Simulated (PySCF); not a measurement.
**C4H6BF: core binding energies at several levels of theory**

Aim: compute the core binding energies of C4H6BF (`BC1=C(F)CC1`) at several levels, and see how far they spread and what each costs.

Computed with PySCF 2.14.0, with density-fitted response routines of our own, on a single molecule in the gas phase. Atoms are numbered from 0 throughout.

## 1. The starting structure

12 atoms, charge 0, multiplicity 1; geometry from: PBE0-D3(BJ)/def2-SVP.

Bonds of the start (Å): B0–C1 1.52, C1–C2 1.36, C2–F3 1.31, C2–C4 1.49, C4–C5 1.56, C5–C1 1.53, B0–H6 1.21, B0–H7 1.21, C4–H8 1.10, C4–H9 1.10, C5–H10 1.10, C5–H11 1.10.

## 2. X-ray photoelectron lines: SCAN, X2C

Job settings and geometry (Å):

```
{"job": {"kind": "xps"}, "charge": 0, "multiplicity": 1}
B      2.116529     0.108368     0.172544
C      0.599684     0.055274     0.057296
C     -0.388344     0.935156     0.357796
F     -0.378174     2.148314     0.845205
C     -1.556105     0.108147    -0.045697
C     -0.465480    -0.943614    -0.412833
H      2.643800     1.097270     0.627084
H      2.803872    -0.822412    -0.181937
H     -2.244335    -0.171539     0.768138
H     -2.146182     0.505849    -0.887295
H     -0.427086    -1.193982    -1.483935
H     -0.521818    -1.874566     0.171225
```

Level: delta-SCF UKS SCAN, pcX-2 on the ionised atom, pcseg-1 elsewhere, spin-free X2C.

Run with:

```
$ OMP_NUM_THREADS=1 python probes_run.py task.json out
```

The driver reads the jobs from task.json and runs them one after another.

Output:

```text
ground state, core basis on atom 0 (B), 145 functions
  cycle   1  E = -280.56725694  |g| = 5.41e-01
  cycle   2  E = -280.38599616  |g| = 9.63e-01
  cycle   3  E = -280.62463544  |g| = 2.55e-01
  cycle   4  E = -280.64147815  |g| = 5.95e-02
  cycle   5  E = -280.64212878  |g| = 2.24e-02
  cycle   6  E = -280.64222569  |g| = 8.77e-03
  cycle   7  E = -280.64224059  |g| = 2.67e-03
  cycle   8  E = -280.64224422  |g| = 5.26e-04
  cycle   9  E = -280.64224364  |g| = 2.28e-04
  E(ground) = -280.64723592 Eh
hole in B 1s of atom 0
  cycle   1  E = -273.04238536  |g| = 1.15e+00
  cycle   2  E = -271.77611193  |g| = 1.76e+00
  cycle   3  E = -273.28662779  |g| = 5.03e-01
  cycle   4  E = -273.36339743  |g| = 4.08e-01
  cycle   5  E = -273.46693707  |g| = 7.39e-02
  cycle   6  E = -273.46960562  |g| = 5.06e-02
  cycle   7  E = -273.47152118  |g| = 2.86e-02
  cycle   8  E = -273.47237906  |g| = 2.61e-02
  cycle   9  E = -273.47320403  |g| = 1.91e-02
  cycle  10  E = -273.47376657  |g| = 6.33e-03
  cycle  11  E = -273.47379223  |g| = 2.22e-03
  cycle  12  E = -273.47379761  |g| = 2.14e-03
  cycle  13  E = -273.47380071  |g| = 3.97e-04
  E(ion) = -273.47896330 Eh   <S^2> = 1.0901   hole on atom = 1.000   binding energy = 195.059 eV
ground state, core basis on atom 1 (C), 145 functions
  cycle   1  E = -280.65370337  |g| = 6.05e-02
  cycle   2  E = -280.65302191  |g| = 5.40e-02
  cycle   3  E = -280.65312485  |g| = 5.05e-02
  cycle   4  E = -280.65385376  |g| = 6.70e-03
  cycle   5  E = -280.65386617  |g| = 1.19e-03
  cycle   6  E = -280.65386620  |g| = 4.53e-04
  E(ground) = -280.65801608 Eh
hole in C 1s of atom 1
  cycle   1  E = -269.41297927  |g| = 1.52e+00
  cycle   2  E = -268.38827286  |g| = 2.06e+00
  cycle   3  E = -269.87758198  |g| = 5.35e-01
  cycle   4  E = -269.94383104  |g| = 3.76e-01
  cycle   5  E = -269.99038757  |g| = 1.01e-01
  cycle   6  E = -269.99388606  |g| = 3.37e-02
  cycle   7  E = -269.99443695  |g| = 1.08e-02
  cycle   8  E = -269.99450266  |g| = 5.54e-03
  cycle   9  E = -269.99452303  |g| = 2.07e-03
  cycle  10  E = -269.99453052  |g| = 8.95e-04
  cycle  11  E = -269.99453201  |g| = 2.60e-04
  E(ion) = -269.99851401 Eh   <S^2> = 0.7823   hole on atom = 1.000   binding energy = 290.060 eV
ground state, core basis on atom 2 (C), 145 functions
  cycle   1  E = -280.65767596  |g| = 6.02e-02
  cycle   2  E = -280.65736377  |g| = 4.19e-02
  cycle   3  E = -280.65723004  |g| = 4.72e-02
  cycle   4  E = -280.65777219  |g| = 9.12e-03
  cycle   5  E = -280.65779613  |g| = 1.54e-03
  cycle   6  E = -280.65779649  |g| = 4.72e-04
  E(ground) = -280.66244056 Eh
hole in C 1s of atom 2
  cycle   1  E = -269.30083245  |g| = 1.51e+00
  cycle   2  E = -265.17370890  |g| = 2.92e+00
  cycle   3  E = -268.57144066  |g| = 1.56e+00
  cycle   4  E = -269.77864797  |g| = 5.45e-01
  cycle   5  E = -269.87332370  |g| = 1.63e-01
  cycle   6  E = -269.88494722  |g| = 4.76e-02
  cycle   7  E = -269.88626619  |g| = 1.94e-02
  cycle   8  E = -269.88655668  |g| = 1.25e-02
  cycle   9  E = -269.88676236  |g| = 7.24e-03
  cycle  10  E = -269.88693015  |g| = 5.80e-03
  cycle  11  E = -269.88698893  |g| = 2.19e-03
  cycle  12  E = -269.88699486  |g| = 1.05e-03
  cycle  13  E = -269.88699621  |g| = 6.42e-04
  cycle  14  E = -269.88699644  |g| = 1.59e-04
  E(ion) = -269.89187537 Eh   <S^2> = 0.8665   hole on atom = 1.000   binding energy = 293.082 eV
ground state, core basis on atom 3 (F), 145 functions
  cycle   1  E = -280.69709466  |g| = 1.21e-01
  cycle   2  E = -280.69531236  |g| = 1.07e-01
  cycle   3  E = -280.69576857  |g| = 8.92e-02
  cycle   4  E = -280.69739796  |g| = 2.02e-02
  cycle   5  E = -280.69750797  |g| = 1.35e-03
  cycle   6  E = -280.69750467  |g| = 5.59e-04
  cycle   7  E = -280.69750613  |g| = 1.17e-04
  E(ground) = -280.70279932 Eh
hole in F 1s of atom 3
  cycle   1  E = -254.29765771  |g| = 2.58e+00
  cycle   2  E = -253.49457633  |g| = 2.48e+00
  cycle   3  E = -254.66981205  |g| = 9.42e-01
  cycle   4  E = -254.97024902  |g| = 6.57e-01
  cycle   5  E = -255.19883117  |g| = 9.93e-02
  cycle   6  E = -255.20112851  |g| = 7.28e-02
  cycle   7  E = -255.20403154  |g| = 7.49e-03
  cycle   8  E = -255.20407404  |g| = 3.11e-03
  cycle   9  E = -255.20409463  |g| = 2.52e-03
  cycle  10  E = -255.20411200  |g| = 2.33e-03
  cycle  11  E = -255.20414209  |g| = 2.21e-03
  cycle  12  E = -255.20421450  |g| = 1.59e-03
  cycle  13  E = -255.20423633  |g| = 8.23e-04
  cycle  14  E = -255.20423999  |g| = 5.67e-04
  cycle  15  E = -255.20424015  |g| = 3.06e-04
  E(ion) = -255.21646711 Eh   <S^2> = 0.7749   hole on atom = 1.000   binding energy = 693.518 eV
ground state, core basis on atom 4 (C), 145 functions
  cycle   1  E = -280.65228246  |g| = 1.06e-01
  cycle   2  E = -280.64891747  |g| = 1.67e-01
  cycle   3  E = -280.65337331  |g| = 2.64e-02
  cycle   4  E = -280.65337200  |g| = 2.40e-02
  cycle   5  E = -280.65353446  |g| = 3.25e-03
  cycle   6  E = -280.65353959  |g| = 6.16e-04
  cycle   7  E = -280.65353881  |g| = 7.74e-05
  E(ground) = -280.65707261 Eh
hole in C 1s of atom 4
  cycle   1  E = -269.37886464  |g| = 1.51e+00
  cycle   2  E = -268.32311120  |g| = 2.05e+00
  cycle   3  E = -269.81581153  |g| = 5.03e-01
  cycle   4  E = -269.82637608  |g| = 4.65e-01
  cycle   5  E = -269.94024909  |g| = 1.18e-01
  cycle   6  E = -269.94458480  |g| = 6.42e-02
  cycle   7  E = -269.94605095  |g| = 1.11e-02
  cycle   8  E = -269.94611477  |g| = 5.26e-03
  cycle   9  E = -269.94613515  |g| = 2.16e-03
  cycle  10  E = -269.94614225  |g| = 1.31e-03
  cycle  11  E = -269.94614645  |g| = 7.26e-04
  cycle  12  E = -269.94614916  |g| = 5.39e-04
  cycle  13  E = -269.94615108  |g| = 3.93e-04
  E(ion) = -269.94926420 Eh   <S^2> = 0.7717   hole on atom = 1.000   binding energy = 291.374 eV
ground state, core basis on atom 5 (C), 145 functions
  cycle   1  E = -280.65328201  |g| = 5.86e-02
  cycle   2  E = -280.65320289  |g| = 2.64e-02
  cycle   3  E = -280.65317986  |g| = 2.76e-02
  cycle   4  E = -280.65334586  |g| = 9.95e-03
  cycle   5  E = -280.65337392  |g| = 5.35e-04
  cycle   6  E = -280.65337394  |g| = 2.26e-04
  E(ground) = -280.65669839 Eh
hole in C 1s of atom 5
  cycle   1  E = -269.38794213  |g| = 1.51e+00
  cycle   2  E = -268.47851190  |g| = 1.98e+00
  cycle   3  E = -269.87730095  |g| = 4.33e-01
  cycle   4  E = -269.89554730  |g| = 3.75e-01
  cycle   5  E = -269.95545227  |g| = 7.75e-02
  cycle   6  E = -269.95802401  |g| = 1.48e-02
  cycle   7  E = -269.95813228  |g| = 9.27e-03
  cycle   8  E = -269.95817665  |g| = 5.39e-03
  cycle   9  E = -269.95819433  |g| = 1.76e-03
  cycle  10  E = -269.95819786  |g| = 1.12e-03
  cycle  11  E = -269.95819909  |g| = 4.24e-04
  E(ion) = -269.96124545 Eh   <S^2> = 0.7721   hole on atom = 1.000   binding energy = 291.038 eV
```

Run time: 46 s. Hardware: 1 thread of Arm Neoverse V1, shared host; peak memory 0.49 GiB.

Binding energies by hole, beside the orbital energy of the ground state; the difference holds orbital relaxation and, for a density functional, its self-interaction error:

| hole | stands for | environment | ΔSCF (eV) | −ε (eV) | ⟨S²⟩ |
| --- | --- | --- | --- | --- | --- |
| B1s on B0 | B0 | boron bonded to C, 2 H | 195.06 (doubtful) | 179.9 | 1.090 |
| C1s on C1 | C1 | fully substituted alkene carbon | 290.06 | 273.5 | 0.782 |
| C1s on C2 | C2 | fully substituted alkene carbon bonded to F | 293.08 (doubtful) | 276.7 | 0.867 |
| F1s on F3 | F3 | vinylic fluorine | 693.52 | 668.0 | 0.775 |
| C1s on C4 | C4 | allylic sp3 CH2 | 291.37 | 274.4 | 0.772 |
| C1s on C5 | C5 | allylic sp3 CH2 | 291.04 | 274.2 | 0.772 |

Doubtful: the ion did not converge, its hole moved, or its ⟨S²⟩ is well above 0.75.

## 3. X-ray photoelectron lines: B3LYP, X2C

The job, as its differences from that of step 2:

```diff
@@ -1,2 +1,2 @@
-{"job": {"kind": "xps"}, "charge": 0, "multiplicity": 1}
+{"job": {"kind": "xps", "xc": "B3LYP"}, "charge": 0, "multiplicity": 1}
 B      2.116529     0.108368     0.172544
```

Level: delta-SCF UKS B3LYP, pcX-2 on the ionised atom, pcseg-1 elsewhere, spin-free X2C.

Output:

```text
ground state, core basis on atom 0 (B), 145 functions
  cycle   1  E = -280.70743036  |g| = 5.14e-01
  cycle   2  E = -280.59337974  |g| = 8.56e-01
  cycle   3  E = -280.76680610  |g| = 1.44e-01
  cycle   4  E = -280.77149855  |g| = 4.98e-02
  cycle   5  E = -280.77197103  |g| = 1.36e-02
  cycle   6  E = -280.77200991  |g| = 4.31e-03
  cycle   7  E = -280.77201312  |g| = 1.09e-03
  cycle   8  E = -280.77201362  |g| = 1.37e-04
  E(ground) = -280.77179979 Eh
hole in B 1s of atom 0
  cycle   1  E = -273.15631824  |g| = 1.16e+00
  cycle   2  E = -272.08794159  |g| = 1.68e+00
  cycle   3  E = -273.43713160  |g| = 4.72e-01
  cycle   4  E = -273.53708380  |g| = 2.91e-01
  cycle   5  E = -273.58467166  |g| = 5.81e-02
  cycle   6  E = -273.58603548  |g| = 3.22e-02
  cycle   7  E = -273.58659764  |g| = 9.94e-03
  cycle   8  E = -273.58682623  |g| = 7.36e-03
  cycle   9  E = -273.58702557  |g| = 5.34e-03
  cycle  10  E = -273.58732388  |g| = 3.67e-03
  cycle  11  E = -273.58733015  |g| = 1.77e-03
  cycle  12  E = -273.58733187  |g| = 4.40e-04
  E(ion) = -273.58711574 Eh   <S^2> = 0.8958   hole on atom = 1.000   binding energy = 195.505 eV
ground state, core basis on atom 1 (C), 145 functions
  cycle   1  E = -280.78070366  |g| = 4.39e-02
  cycle   2  E = -280.78062154  |g| = 2.58e-02
  cycle   3  E = -280.78065994  |g| = 2.30e-02
  cycle   4  E = -280.78078306  |g| = 5.48e-03
  cycle   5  E = -280.78079152  |g| = 5.91e-04
  cycle   6  E = -280.78079133  |g| = 2.00e-04
  E(ground) = -280.78055812 Eh
hole in C 1s of atom 1
  cycle   1  E = -269.54520676  |g| = 1.53e+00
  cycle   2  E = -268.72210765  |g| = 1.96e+00
  cycle   3  E = -270.04792202  |g| = 4.16e-01
  cycle   4  E = -270.09464079  |g| = 2.57e-01
  cycle   5  E = -270.11677572  |g| = 5.76e-02
  cycle   6  E = -270.11792092  |g| = 1.85e-02
  cycle   7  E = -270.11808941  |g| = 4.02e-03
  cycle   8  E = -270.11810308  |g| = 1.96e-03
  cycle   9  E = -270.11810696  |g| = 9.16e-04
  cycle  10  E = -270.11810846  |g| = 3.43e-04
  E(ion) = -270.11793609 Eh   <S^2> = 0.7659   hole on atom = 1.000   binding energy = 290.145 eV
ground state, core basis on atom 2 (C), 145 functions
  cycle   1  E = -280.78498075  |g| = 5.02e-02
  cycle   2  E = -280.78455154  |g| = 5.20e-02
  cycle   3  E = -280.78504405  |g| = 2.24e-02
  cycle   4  E = -280.78516389  |g| = 6.87e-03
  cycle   5  E = -280.78517424  |g| = 7.58e-04
  cycle   6  E = -280.78517308  |g| = 1.61e-04
  E(ground) = -280.78505673 Eh
hole in C 1s of atom 2
  cycle   1  E = -269.43341922  |g| = 1.52e+00
  cycle   2  E = -268.11400358  |g| = 2.27e+00
  cycle   3  E = -269.91877427  |g| = 4.28e-01
  cycle   4  E = -269.94285383  |g| = 3.71e-01
  cycle   5  E = -270.00762053  |g| = 8.85e-02
  cycle   6  E = -270.01038699  |g| = 2.21e-02
  cycle   7  E = -270.01061548  |g| = 7.36e-03
  cycle   8  E = -270.01069558  |g| = 3.47e-03
  cycle   9  E = -270.01073108  |g| = 2.54e-03
  cycle  10  E = -270.01075694  |g| = 1.56e-03
  cycle  11  E = -270.01076167  |g| = 4.85e-04
  E(ion) = -270.01061803 Eh   <S^2> = 0.7925   hole on atom = 1.000   binding energy = 293.187 eV
ground state, core basis on atom 3 (F), 145 functions
  cycle   1  E = -280.83005860  |g| = 8.63e-02
  cycle   2  E = -280.82960743  |g| = 6.90e-02
  cycle   3  E = -280.83005711  |g| = 4.07e-02
  cycle   4  E = -280.83029795  |g| = 5.11e-03
  cycle   5  E = -280.83030662  |g| = 8.99e-04
  cycle   6  E = -280.83030567  |g| = 2.03e-04
  E(ground) = -280.82966096 Eh
hole in F 1s of atom 3
  cycle   1  E = -254.44263832  |g| = 2.60e+00
  cycle   2  E = -254.00936692  |g| = 2.35e+00
  cycle   3  E = -255.06407749  |g| = 7.46e-01
  cycle   4  E = -255.19708864  |g| = 5.57e-01
  cycle   5  E = -255.35409202  |g| = 6.20e-02
  cycle   6  E = -255.35513084  |g| = 4.19e-02
  cycle   7  E = -255.35603597  |g| = 2.80e-03
  cycle   8  E = -255.35604000  |g| = 1.18e-03
  cycle   9  E = -255.35604108  |g| = 4.03e-04
  E(ion) = -255.35552732 Eh   <S^2> = 0.7550   hole on atom = 1.000   binding energy = 693.186 eV
ground state, core basis on atom 4 (C), 145 functions
  cycle   1  E = -280.77952705  |g| = 7.16e-02
  cycle   2  E = -280.77856105  |g| = 9.66e-02
  cycle   3  E = -280.78006987  |g| = 1.21e-02
  cycle   4  E = -280.78008892  |g| = 5.22e-03
  cycle   5  E = -280.78009659  |g| = 8.76e-04
  cycle   6  E = -280.78009657  |g| = 2.15e-04
  E(ground) = -280.77984424 Eh
hole in C 1s of atom 4
  cycle   1  E = -269.51109359  |g| = 1.52e+00
  cycle   2  E = -268.83517624  |g| = 1.86e+00
  cycle   3  E = -270.01097818  |g| = 3.64e-01
  cycle   4  E = -270.03237795  |g| = 2.78e-01
  cycle   5  E = -270.06886251  |g| = 5.42e-02
  cycle   6  E = -270.06995202  |g| = 2.59e-02
  cycle   7  E = -270.07019213  |g| = 4.45e-03
  cycle   8  E = -270.07020276  |g| = 1.77e-03
  cycle   9  E = -270.07020552  |g| = 6.60e-04
  cycle  10  E = -270.07020589  |g| = 2.43e-04
  E(ion) = -270.06993799 Eh   <S^2> = 0.7605   hole on atom = 1.000   binding energy = 291.431 eV
ground state, core basis on atom 5 (C), 145 functions
  cycle   1  E = -280.77982535  |g| = 4.33e-02
  cycle   2  E = -280.77975855  |g| = 2.33e-02
  cycle   3  E = -280.77977894  |g| = 2.08e-02
  cycle   4  E = -280.77988257  |g| = 5.43e-03
  cycle   5  E = -280.77988909  |g| = 2.08e-04
  E(ground) = -280.77960225 Eh
hole in C 1s of atom 5
  cycle   1  E = -269.51936695  |g| = 1.52e+00
  cycle   2  E = -268.83467297  |g| = 1.87e+00
  cycle   3  E = -270.03680107  |g| = 3.25e-01
  cycle   4  E = -270.06186686  |g| = 2.13e-01
  cycle   5  E = -270.08033840  |g| = 4.52e-02
  cycle   6  E = -270.08126609  |g| = 8.84e-03
  cycle   7  E = -270.08130673  |g| = 3.97e-03
  cycle   8  E = -270.08131344  |g| = 1.66e-03
  cycle   9  E = -270.08131598  |g| = 7.03e-04
  cycle  10  E = -270.08131596  |g| = 2.50e-04
  E(ion) = -270.08104514 Eh   <S^2> = 0.7610   hole on atom = 1.000   binding energy = 291.123 eV
```

Wall time 48 s (1 thread of Arm Neoverse V1, shared host); peak memory 0.55 GiB.

Binding energies by hole, beside the orbital energy of the ground state; the difference holds orbital relaxation and, for a density functional, its self-interaction error:

| hole | stands for | environment | ΔSCF (eV) | −ε (eV) | ⟨S²⟩ |
| --- | --- | --- | --- | --- | --- |
| B1s on B0 | B0 | boron bonded to C, 2 H | 195.51 (doubtful) | 183.5 | 0.896 |
| C1s on C1 | C1 | fully substituted alkene carbon | 290.14 | 276.8 | 0.766 |
| C1s on C2 | C2 | fully substituted alkene carbon bonded to F | 293.19 | 280.0 | 0.792 |
| F1s on F3 | F3 | vinylic fluorine | 693.19 | 673.3 | 0.755 |
| C1s on C4 | C4 | allylic sp3 CH2 | 291.43 | 277.7 | 0.760 |
| C1s on C5 | C5 | allylic sp3 CH2 | 291.12 | 277.5 | 0.761 |

Doubtful: the ion did not converge, its hole moved, or its ⟨S²⟩ is well above 0.75.

## 4. Core holes by ΔSCF: PBE0, X2C

The job, as its differences from that of step 3:

```diff
@@ -1,2 +1,2 @@
-{"job": {"kind": "xps", "xc": "B3LYP"}, "charge": 0, "multiplicity": 1}
+{"job": {"kind": "xps", "xc": "PBE0"}, "charge": 0, "multiplicity": 1}
 B      2.116529     0.108368     0.172544
```

With the program's defaults for keys left out, this is: delta-SCF UKS PBE0, pcX-2 on the ionised atom, pcseg-1 elsewhere, spin-free X2C.

Output:

```text
ground state, core basis on atom 0 (B), 145 functions
  cycle   1  E = -280.38181165  |g| = 4.80e-01
  cycle   2  E = -280.29784706  |g| = 7.64e-01
  cycle   3  E = -280.43537691  |g| = 1.11e-01
  cycle   4  E = -280.43803106  |g| = 4.40e-02
  cycle   5  E = -280.43839555  |g| = 1.09e-02
  cycle   6  E = -280.43841946  |g| = 3.41e-03
  cycle   7  E = -280.43842219  |g| = 8.05e-04
  cycle   8  E = -280.43842283  |g| = 1.18e-04
  E(ground) = -280.43814201 Eh
hole in B 1s of atom 0
  cycle   1  E = -272.84732558  |g| = 1.16e+00
  cycle   2  E = -271.92229040  |g| = 1.58e+00
  cycle   3  E = -273.13158459  |g| = 4.65e-01
  cycle   4  E = -273.24209179  |g| = 2.47e-01
  cycle   5  E = -273.27524790  |g| = 5.61e-02
  cycle   6  E = -273.27679802  |g| = 3.00e-02
  cycle   7  E = -273.27752563  |g| = 1.26e-02
  cycle   8  E = -273.27805190  |g| = 1.05e-02
  cycle   9  E = -273.27856550  |g| = 8.28e-03
  cycle  10  E = -273.27907586  |g| = 7.30e-03
  cycle  11  E = -273.27912606  |g| = 3.37e-03
  cycle  12  E = -273.27913718  |g| = 4.97e-04
  E(ion) = -273.27886124 Eh   <S^2> = 0.9961   hole on atom = 1.000   binding energy = 194.814 eV
ground state, core basis on atom 1 (C), 145 functions
  cycle   1  E = -280.44915887  |g| = 5.97e-02
  cycle   2  E = -280.44912745  |g| = 2.21e-02
  cycle   3  E = -280.44911828  |g| = 2.31e-02
  cycle   4  E = -280.44924368  |g| = 4.36e-03
  cycle   5  E = -280.44924675  |g| = 4.98e-04
  E(ground) = -280.44897447 Eh
hole in C 1s of atom 1
  cycle   1  E = -269.23224879  |g| = 1.53e+00
  cycle   2  E = -268.56820976  |g| = 1.84e+00
  cycle   3  E = -269.74071972  |g| = 3.93e-01
  cycle   4  E = -269.78759780  |g| = 2.17e-01
  cycle   5  E = -269.80350178  |g| = 4.84e-02
  cycle   6  E = -269.80432968  |g| = 1.52e-02
  cycle   7  E = -269.80445061  |g| = 4.00e-03
  cycle   8  E = -269.80447039  |g| = 2.06e-03
  cycle   9  E = -269.80447659  |g| = 1.12e-03
  cycle  10  E = -269.80447948  |g| = 3.99e-04
  E(ion) = -269.80426722 Eh   <S^2> = 0.7720   hole on atom = 1.000   binding energy = 289.657 eV
ground state, core basis on atom 2 (C), 145 functions
  cycle   1  E = -280.45370869  |g| = 6.56e-02
  cycle   2  E = -280.45329641  |g| = 5.19e-02
  cycle   3  E = -280.45366524  |g| = 3.26e-02
  cycle   4  E = -280.45393023  |g| = 5.53e-03
  cycle   5  E = -280.45393688  |g| = 6.11e-04
  cycle   6  E = -280.45393633  |g| = 1.52e-04
  E(ground) = -280.45379960 Eh
hole in C 1s of atom 2
  cycle   1  E = -269.12175940  |g| = 1.52e+00
  cycle   2  E = -268.20395549  |g| = 2.04e+00
  cycle   3  E = -269.62834125  |g| = 3.89e-01
  cycle   4  E = -269.67081369  |g| = 2.32e-01
  cycle   5  E = -269.69592021  |g| = 7.36e-02
  cycle   6  E = -269.69802443  |g| = 2.21e-02
  cycle   7  E = -269.69830472  |g| = 6.72e-03
  cycle   8  E = -269.69844512  |g| = 4.62e-03
  cycle   9  E = -269.69853234  |g| = 3.27e-03
  cycle  10  E = -269.69858600  |g| = 1.81e-03
  cycle  11  E = -269.69858994  |g| = 4.97e-04
  E(ion) = -269.69844253 Eh   <S^2> = 0.8191   hole on atom = 1.000   binding energy = 292.668 eV
ground state, core basis on atom 3 (F), 145 functions
  cycle   1  E = -280.49810452  |g| = 1.12e-01
  cycle   2  E = -280.49778845  |g| = 6.12e-02
  cycle   3  E = -280.49794473  |g| = 5.26e-02
  cycle   4  E = -280.49835651  |g| = 1.91e-03
  cycle   5  E = -280.49835569  |g| = 1.09e-03
  cycle   6  E = -280.49835582  |g| = 1.48e-04
  E(ground) = -280.49776314 Eh
hole in F 1s of atom 3
  cycle   1  E = -254.12854852  |g| = 2.60e+00
  cycle   2  E = -253.86746503  |g| = 2.21e+00
  cycle   3  E = -254.81553055  |g| = 6.70e-01
  cycle   4  E = -254.92266187  |g| = 4.91e-01
  cycle   5  E = -255.04337178  |g| = 5.17e-02
  cycle   6  E = -255.04422358  |g| = 3.15e-02
  cycle   7  E = -255.04473062  |g| = 2.23e-03
  cycle   8  E = -255.04473305  |g| = 1.02e-03
  cycle   9  E = -255.04473392  |g| = 4.11e-04
  E(ion) = -255.04426209 Eh   <S^2> = 0.7557   hole on atom = 1.000   binding energy = 692.625 eV
ground state, core basis on atom 4 (C), 145 functions
  cycle   1  E = -280.44759307  |g| = 9.34e-02
  cycle   2  E = -280.44641338  |g| = 1.12e-01
  cycle   3  E = -280.44842211  |g| = 1.72e-02
  cycle   4  E = -280.44846653  |g| = 6.11e-03
  cycle   5  E = -280.44847569  |g| = 9.53e-04
  cycle   6  E = -280.44847605  |g| = 2.31e-04
  E(ground) = -280.44818525 Eh
hole in C 1s of atom 4
  cycle   1  E = -269.19988602  |g| = 1.52e+00
  cycle   2  E = -268.69050229  |g| = 1.72e+00
  cycle   3  E = -269.70559134  |g| = 3.42e-01
  cycle   4  E = -269.73137379  |g| = 2.33e-01
  cycle   5  E = -269.75671227  |g| = 4.40e-02
  cycle   6  E = -269.75745921  |g| = 2.02e-02
  cycle   7  E = -269.75760989  |g| = 3.92e-03
  cycle   8  E = -269.75761922  |g| = 1.83e-03
  cycle   9  E = -269.75762338  |g| = 7.31e-04
  cycle  10  E = -269.75762437  |g| = 2.70e-04
  E(ion) = -269.75733273 Eh   <S^2> = 0.7639   hole on atom = 1.000   binding energy = 290.913 eV
ground state, core basis on atom 5 (C), 145 functions
  cycle   1  E = -280.44819881  |g| = 5.95e-02
  cycle   2  E = -280.44813739  |g| = 2.35e-02
  cycle   3  E = -280.44810788  |g| = 2.55e-02
  cycle   4  E = -280.44826904  |g| = 4.89e-03
  cycle   5  E = -280.44827430  |g| = 2.19e-04
  E(ground) = -280.44796515 Eh
hole in C 1s of atom 5
  cycle   1  E = -269.20790814  |g| = 1.52e+00
  cycle   2  E = -268.68139254  |g| = 1.74e+00
  cycle   3  E = -269.72793370  |g| = 3.09e-01
  cycle   4  E = -269.75511805  |g| = 1.77e-01
  cycle   5  E = -269.76772749  |g| = 3.93e-02
  cycle   6  E = -269.76843737  |g| = 7.34e-03
  cycle   7  E = -269.76846777  |g| = 3.55e-03
  cycle   8  E = -269.76847505  |g| = 1.69e-03
  cycle   9  E = -269.76847735  |g| = 7.30e-04
  cycle  10  E = -269.76847854  |g| = 2.35e-04
  E(ion) = -269.76818996 Eh   <S^2> = 0.7646   hole on atom = 1.000   binding energy = 290.611 eV
```

It took 46 s on 1 thread of Arm Neoverse V1, shared host; peak memory 0.55 GiB.

The holes in one table. −ε is the ground-state orbital energy:

| hole | stands for | environment | ΔSCF (eV) | −ε (eV) | ⟨S²⟩ |
| --- | --- | --- | --- | --- | --- |
| B1s on B0 | B0 | boron bonded to C, 2 H | 194.81 (doubtful) | 184.5 | 0.996 |
| C1s on C1 | C1 | fully substituted alkene carbon | 289.66 | 278.2 | 0.772 |
| C1s on C2 | C2 | fully substituted alkene carbon bonded to F | 292.67 | 281.4 | 0.819 |
| F1s on F3 | F3 | vinylic fluorine | 692.63 | 675.8 | 0.756 |
| C1s on C4 | C4 | allylic sp3 CH2 | 290.91 | 279.1 | 0.764 |
| C1s on C5 | C5 | allylic sp3 CH2 | 290.61 | 278.9 | 0.765 |

Doubtful: the ion did not converge, its hole moved, or its ⟨S²⟩ is well above 0.75.

(Part 1 of 4 ends here.)
